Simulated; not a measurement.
**Zr3SiW: from a guess to a relaxed structure**

The task: take a trial cell of Zr3SiW to zero force and stress.

Computed with an electronic-structure code (DFT PBE, scalar-relativistic, plane waves, PAW, unless a step's input says otherwise).

**1. The system as given**

The structure is tetragonal, space group P4/mmm (No. 123). Conventional cell: a = 4.789 Å, b = 4.789 Å, c = 4.244 Å, α = 90.00°, β = 90.00°, γ = 90.00°. Zr (site symmetry mmm) has 2 W at 2.39 Å and 4 Zr at 3.20 Å and 4 Si at 3.20 Å as nearest neighbours. Zr (site symmetry 4/mmm) has 2 W at 2.12 Å as nearest neighbours. Around Si (site symmetry 4/mmm) lie 12 Zr at 3.20 to 3.39 Å. W (site symmetry 4/mmm) is surrounded by 6 Zr at 2.12 to 2.39 Å.

As a file:

```
CELL_PARAMETERS angstrom
4.78900 0.00000 0.00000
0.00000 4.78900 0.00000
0.00000 0.00000 4.24448
ATOMIC_POSITIONS crystal
Zr 0.00000 0.50000 0.50000
Zr 0.50000 0.00000 0.50000
Zr 0.50000 0.50000 0.00000
Si 0.00000 0.00000 0.00000
W 0.50000 0.50000 0.50000
```

A structure generator made this guess: random cell by space group and Wyckoff sites (P4/mmm, No. 123). Lengths come from tabulated atomic sizes and are only a guess.

**2. Probe: one point on a coarse mesh**

Contents of input.yaml:

```yaml
crystal:
  lattice:
    - [4.78900435, 0.0, 0.0]
    - [0.0, 4.78900435, 0.0]
    - [0.0, 0.0, 4.24448019]
  atoms:
    - { symbol: Zr, position: [0.0, 0.5, 0.5] }
    - { symbol: Zr, position: [0.5, 0.0, 0.5] }
    - { symbol: Zr, position: [0.5, 0.5, 0.0] }
    - { symbol: Si, position: [0.0, 0.0, 0.0] }
    - { symbol: W, position: [0.5, 0.5, 0.5] }
basis:
  ecutwfc: 420
kpoints:
  mp_grid: { grid: [4, 4, 4] }
hamiltonian:
  xc: pbe
scf:
  occupations: { method: gaussian, width: 0.1 }
  lower_state_search: "off"
output:
  forces: true
  stress: true
  eigenvalues: true
```

Run with:

```
$ dft run input.yaml --threads 1 --pin off --max-ram 2560MiB --backend cpu --events-out ev --progress --plain --runs-dir out
```

Output, shortened:

```text
Warning: RAYON_NUM_THREADS=1 ignored (pool sized by the plan → 1); use --threads N
[...]
Pseudopotentials: kind: paw
Pseudopotential: Zr, paw, valence charge 12, recommended cutoff 420 eV (normal), Zr.paw
Pseudopotential: Si, paw, valence charge 4, recommended cutoff 420 eV (normal), Si.paw
Pseudopotential: W, paw, valence charge 14, recommended cutoff 420 eV (normal), W.paw
Functional definition: PBE
[...]
Crystal: 5 atoms, lattice volume = 97.345 Å³
Basis set: ecut = 420 eV, 1899 PW (Γ), exchange–correlation on 72×72×60 points (8 copies of the dense FFT grid, shifted against one another)
Bands: 33, of which v1, the nominal top of the filled ones, is band 27 counted from 1 (26 counted from 0)
Symmetry: 16 space group operations
[...]
SCF converged after 8 iterations
Free energy (F): -23564.165333 eV
[...]
E sigma→0 (E₀):  -23564.149327 eV
Entropy (-TS):   -0.032012 eV (-6.402 meV/atom)
Fermi energy:    14.942308 eV
[...]
--- Forces (eV/Å), atoms counted from 1 ---
  atom   1  Zr     0.00000000     0.00000000     0.00000000
  atom   2  Zr     0.00000000    -0.00000000     0.00000000
  atom   3  Zr     0.00000000     0.00000000     0.00000000
  atom   4  Si    -0.00000000    -0.00000000     0.00000000
  atom   5  W     -0.00000000    -0.00000000     0.00000000
[...]
--- Stress (GPa, compression-positive) ---
       23.719853       0.000000       0.000000
        0.000000      23.719853       0.000000
        0.000000       0.000000      69.208129
  P = ⅓ Tr σ = 38.8826 GPa (388.826 kbar)
--- Band table (eV; the first three rows and the last of 18) ---
[...]
```

It took 1.9 s on 1 thread of Intel Xeon 6975P-C (Granite Rapids), shared host; peak memory 0.42 GiB.

From the probe: pressure 38.9 GPa, largest force 0.00 eV/Å, gap on this mesh none (metal). A cheap, loose relaxation comes first.

[end of part 1 of 3]
